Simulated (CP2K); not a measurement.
# C3H6AlB (SMILES BC1=[CH][AlH][CH2]1): GFN1-xTB

Aim: the vertical electron affinity of C3H6AlB at GFN1-xTB, from 2 runs. 

Program for the calculation: CP2K 2026.2.

2 further runs of the same task are left out: 2 set aside as unsound or not needed.

## (1) Starting point

C3H6AlB: 11 atoms, total charge 0, spin state singlet. As SMILES, `BC1=[CH][AlH][CH2]1`. Geometry: a GFN2-xTB relaxation, a rough one for these elements and not checked as a minimum.

Bond lengths: B1–C2 1.544 Å, C2–C3 1.365 Å, C3–Al4 1.978 Å, C2–C5 1.530 Å, Al4–C5 1.997 Å, B1–H6 1.170 Å, B1–H7 1.171 Å, C3–H8 1.083 Å, Al4–H9 1.554 Å, C5–H10 1.095 Å, C5–H11 1.095 Å. Some angles: B1–C2–C3 124.4°, B1–C2–C5 121.3°, C3–C2–C5 114.3°, C2–C3–Al4 87.6°, C3–Al4–C5 75.5°, C2–C5–Al4 82.6°, C2–B1–H6 119.7°, C2–B1–H7 120.7°, C2–C3–H8 120.6°, Al4–C3–H8 151.8°.

## (2) Energy and forces at GFN1-xTB

qs.inp reads:

```
&GLOBAL
  PROJECT_NAME qs
  RUN_TYPE ENERGY_FORCE
  PRINT_LEVEL MEDIUM
&END GLOBAL
&FORCE_EVAL
  METHOD QS
  &DFT
    CHARGE 0
    MULTIPLICITY 1
    # Quickstep
    &QS
      METHOD XTB
      EPS_DEFAULT 1.0E-10
      &XTB
        GFN_TYPE TBLITE
        &TBLITE
          METHOD GFN1
        &END TBLITE
        CHECK_ATOMIC_CHARGES F
      &END XTB
    &END QS
    # cluster boundary conditions
    &POISSON
      PERIODIC NONE
      POISSON_SOLVER ANALYTIC
    &END POISSON
    &SCF
      SCF_GUESS ATOMIC
      EPS_SCF 1.0E-06
      MAX_SCF 150
      ADDED_MOS 8
      &DIAGONALIZATION
        ALGORITHM STANDARD
      &END DIAGONALIZATION
      &MIXING
        METHOD DIRECT_P_MIXING
        ALPHA 0.4
      &END MIXING
      &SMEAR ON
        METHOD FERMI_DIRAC
        ELECTRONIC_TEMPERATURE [K] 300
      &END SMEAR
    &END SCF
    # extra output
    &PRINT
      &MOMENTS
        PERIODIC F
        REFERENCE COM
        MAX_MOMENT 1
      &END MOMENTS
      &MO ON
        ENERGIES T
        OCCUPATION_NUMBERS T
        NDIGITS 6
        &EACH
          QS_SCF 0
        &END EACH
        ADD_LAST NUMERIC
      &END MO
      &HIRSHFELD OFF
      &END HIRSHFELD
    &END PRINT
  &END DFT
  # structure
  &SUBSYS
    # box in angstrom
    &CELL
      ABC [angstrom] 15.8 16.8 15.9
      PERIODIC NONE
    &END CELL
    &COORD
      B      1.154850     1.435590    -0.269730
      C      0.220500     0.263240     0.098200
      C     -0.017850    -0.160640     1.373650
      Al    -1.208910    -1.539110     0.602710
      C     -0.519910    -0.532770    -0.979090
      H      1.687640     2.040820     0.578500
      H      1.336820     1.726270    -1.389320
      H      0.454440     0.330210     2.215870
      H     -2.131480    -2.713060     1.033430
      H      0.186070    -0.974950    -1.689590
      H     -1.162180     0.124420    -1.574630
    &END COORD
    &TOPOLOGY
      &CENTER_COORDINATES
      &END CENTER_COORDINATES
    &END TOPOLOGY
  &END SUBSYS
  &PRINT
    &FORCES ON
    &END FORCES
  &END PRINT
&END FORCE_EVAL
```

Started as:

```
OMP_NUM_THREADS=1 cp2k.psmp -i qs.inp > qs.out 2>&1
```

What it wrote:

```text
CP2K| version string:                                       CP2K version 2026.2
[...]
 GLOBAL| Method name                                                        CP2K
[...]
 GLOBAL| Run type                                                   ENERGY_FORCE
[...]
                             - Atoms:                                         11
[...]
                             - Spherical basis functions:                     37
[...]
 Number of electrons:                                                         24
[...]
  *** SCF run converged in    11 steps ***
[...]
  Fermi energy:                                                -0.33942891462721
[...]
 TB_DIPOLE| Moment [Debye]         -0.68529799      -0.85198660       0.14885138
 TB_DIPOLE| Derivative [a.u.]       0.00000000       0.00000000       0.00000000
[...]
 ENERGY| Total FORCE_EVAL ( QS ) energy [hartree]            -12.128977221301836
 FORCES| Atomic forces [hartree/bohr]
 FORCES|   Atom     x               y               z               |f|
 FORCES|      1 -7.74266906E-03 -9.70820585E-03  3.58190756E-03   1.29239408E-02
 FORCES|      2  9.15781673E-03  1.12616869E-02 -1.55339830E-03   1.45980905E-02
 FORCES|      3 -4.32180118E-03 -4.83981144E-03 -4.80412609E-03   8.07349786E-03
 FORCES|      4  1.23253128E-03  1.70403312E-03 -2.48892890E-03   3.25847040E-03
 FORCES|      5 -6.53656955E-04 -9.32297021E-04  3.19320992E-03   3.39013787E-03
 FORCES|      6  4.10473337E-03  4.59240579E-03  6.71610890E-03   9.11291093E-03
 FORCES|      7  1.29713690E-03  2.07090544E-03 -8.28467516E-03   8.63753761E-03
 FORCES|      8  2.88971014E-03  3.31924021E-03  2.98659046E-03   5.31859970E-03
 FORCES|      9 -5.36613458E-03 -6.92831983E-03  3.44875310E-03   9.41758536E-03
 FORCES|     10  1.69248720E-03 -1.90593607E-03 -1.58147724E-03   2.99969590E-03
 FORCES|     11 -2.29015383E-03  1.36629873E-03 -1.21396424E-03   2.93006587E-03
 FORCES| Sum    -1.54824070E-16 -4.87890978E-17 -4.59701721E-17
 FORCES| Total atomic force                                       1.68713146E-16
[...]
```

Wall time 0.28 s (1 thread of Arm Neoverse V1, shared host).

## (3) The doublet anion, same level

molecule.inp reads:

```
&FORCE_EVAL
  METHOD QS
  &DFT
    CHARGE -1
    MULTIPLICITY 2
    LSD T
    &QS
      METHOD XTB
      EPS_DEFAULT 1.0E-10
      &XTB
        GFN_TYPE TBLITE
        &TBLITE
          METHOD GFN1
        &END
        CHECK_ATOMIC_CHARGES F
      &END
    &END
    &POISSON
      PERIODIC NONE
      POISSON_SOLVER ANALYTIC
    &END
    &SCF
      SCF_GUESS ATOMIC
      EPS_SCF 1.0E-06
      MAX_SCF 150
      ADDED_MOS 8
      &DIAGONALIZATION
        ALGORITHM STANDARD
      &END
      &MIXING
        METHOD DIRECT_P_MIXING
        ALPHA 0.4
      &END
      &SMEAR ON
        METHOD FERMI_DIRAC
        ELECTRONIC_TEMPERATURE [K] 300
      &END
    &END
    &PRINT
      &MOMENTS
        PERIODIC F
        REFERENCE COM
        MAX_MOMENT 1
      &END
      &MO ON
        ENERGIES T
        OCCUPATION_NUMBERS T
        NDIGITS 6
        &EACH
          QS_SCF 0
        &END
        ADD_LAST NUMERIC
      &END
      &HIRSHFELD OFF
      &END
    &END
  &END
  &SUBSYS
    &CELL
      ABC [angstrom] 15.8 16.8 15.9
      PERIODIC NONE
    &END
    &COORD
      B      1.154850     1.435590    -0.269730
      C      0.220500     0.263240     0.098200
      C     -0.017850    -0.160640     1.373650
      Al    -1.208910    -1.539110     0.602710
      C     -0.519910    -0.532770    -0.979090
      H      1.687640     2.040820     0.578500
      H      1.336820     1.726270    -1.389320
      H      0.454440     0.330210     2.215870
      H     -2.131480    -2.713060     1.033430
      H      0.186070    -0.974950    -1.689590
      H     -1.162180     0.124420    -1.574630
    &END
    &TOPOLOGY
      &CENTER_COORDINATES
      &END
    &END
  &END
  &PRINT
    &FORCES ON
    &END
  &END
&END
&GLOBAL
  PROJECT_NAME molecule
  RUN_TYPE ENERGY_FORCE
  PRINT_LEVEL MEDIUM
&END
```

Started as:

```
OMP_NUM_THREADS=1 cp2k.psmp -i molecule.inp -o molecule.out
```

What it wrote:

```text
CP2K| version string:                                       CP2K version 2026.2
[...]
 GLOBAL| Method name                                                        CP2K
[...]
 GLOBAL| Run type                                                   ENERGY_FORCE
[...]
                             - Atoms:                                         11
[...]
                             - Spherical basis functions:                     37
[...]
 Number of electrons:                                                         13
[...]
  *** SCF run converged in    16 steps ***
[...]
  Fermi energy:                                                -0.08612758307927
[...]
 TB_DIPOLE| Moment [Debye]         -2.50461874      -3.06316497       0.11784620
 TB_DIPOLE| Derivative [a.u.]       0.00000000       0.00000000       0.00000000
[...]
 ENERGY| Total FORCE_EVAL ( QS ) energy [hartree]            -12.328306108989885
 FORCES| Atomic forces [hartree/bohr]
 FORCES|   Atom     x               y               z               |f|
 FORCES|      1 -2.48407026E-02 -3.06381703E-02  6.31470691E-03   3.99453815E-02
 FORCES|      2  3.78666186E-02  5.03306345E-02 -4.45002388E-02   7.71189006E-02
 FORCES|      3 -2.28599404E-02 -3.08185211E-02  3.29157544E-02   5.05549702E-02
 FORCES|      4  1.65853409E-02  1.94813109E-02  8.17113415E-03   2.68581913E-02
 FORCES|      5 -7.99519043E-04 -8.87644197E-04 -2.76896225E-03   3.01567486E-03
 FORCES|      6  6.93068506E-03  7.44652209E-03  1.01174244E-02   1.43473817E-02
 FORCES|      7  2.18378862E-03  4.04559605E-03 -1.40063932E-02   1.47416021E-02
 FORCES|      8  1.89041490E-03  1.68117133E-03  6.18479819E-03   6.68219531E-03
 FORCES|      9 -1.48462044E-02 -1.86673860E-02  4.68162196E-03   2.43063504E-02
 FORCES|     10  2.30020150E-03 -3.77809040E-03 -3.87364332E-03   5.87962640E-03
 FORCES|     11 -4.41068310E-03  1.80457706E-03 -3.23620238E-03   5.76052338E-03
 FORCES| Sum    -2.22911967E-16  2.04480530E-16  2.02095285E-16
 FORCES| Total atomic force                                       3.63791886E-16
[...]
```

It took 0.3 s on 1 thread of Arm Neoverse V1, shared host.

## (4) Results

At GFN1-xTB:

| quantity | value |
| --- | --- |
| singlet C3H6AlB: total energy | -12.12898 Eh |
| singlet C3H6AlB: dipole moment (from atomic charges alone) | 1.10 D |
| singlet C3H6AlB: HOMO energy | -11.04 eV |
| singlet C3H6AlB: LUMO energy | -8.34 eV |
| singlet C3H6AlB: HOMO–LUMO gap | 2.70 eV |
| singlet C3H6AlB: largest force on an atom | 0.751 eV/Å |
| doublet anion: total energy | -12.32831 Eh |
| doublet anion: HOMO energy (highest over α and β) | -2.58 eV |
| doublet anion: LUMO energy (lowest over α and β) | -2.10 eV |
| doublet anion: largest force on an atom | 3.966 eV/Å |
| vertical electron affinity (to the doublet anion) | 5.424 eV |

In words: At fixed nuclei the extra electron is bound by 5.42 eV (523 kJ/mol). The largest force (singlet C3H6AlB) is 0.75 eV/Å: the shape isn't a stationary point for this species at this level. A minimal valence basis can't be trusted even for the sign of an electron affinity. xTB total energies overstate such differences by several eV unless an empirical shift is taken off; none is applied here. The dipole (singlet C3H6AlB) comes from point charges on the atoms alone, without atomic dipoles, so it is partial.
